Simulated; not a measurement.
The system is ThTi2O6.

```
Th Ti O
1.0
     4.91100   -1.91200    0.00000
     4.91100    1.91200    0.00000
    -3.39392    0.00000    6.16333
Th Ti O
1 2 6
Cartesian
  0.0000 0.0000 0.0000
  -0.3067 0.0000 3.7319
  6.7348 0.0000 2.4314
  0.3426 0.0000 5.4422
  6.0854 0.0000 0.7211
  -2.0729 0.0000 4.2280
  8.5009 0.0000 1.9353
  4.8960 0.0000 3.6302
  1.5321 0.0000 2.5331
```

Base run:

```yaml
Program: an electronic-structure code
Functional: PBE0
Potentials_or_basis: built-in PAW
Cutoff: 420 eV
Density_cutoff: 1680 eV
k_mesh: 6 × 6 × 4
Occupations: fixed
Spin: no spin polarisation
```

Its results: band gap on the k mesh 5.54 eV, indirect (least direct gap 5.71 eV); largest force 1.533 eV/Å.

Task: The run is repeated on the same cell with these changes: functional from PBE0 to HSE06; level from pbe0 to hse06. What comes out?

Result: Band gap on the k mesh 4.78 eV, indirect (least direct gap 4.95 eV); largest force 1.530 eV/Å.

Caveats: spin-orbit coupling is left out, which moves the levels of the heavy elements; the PAW data sets come from PBE, with cores solved anew for the run's functional, which leaves a small shift of forces and pressure; forces of over 1 eV/Å show positions far from the minimum, so gaps and moduli don't describe the material at rest.

A k mesh can miss the band edges.

Not every run made on this cell is shown here.

Wall time of the runs with 9 atoms in the input: HSE06 band structure, 2.1 min; PBE0 band structure, 2.2 min. They ran on one NVIDIA H100 GPU, with 2 threads of AMD EPYC 7R13 (Zen 3). This isn't a like-for-like benchmark. The hosts were shared, so the times are rough. The program was a development build.
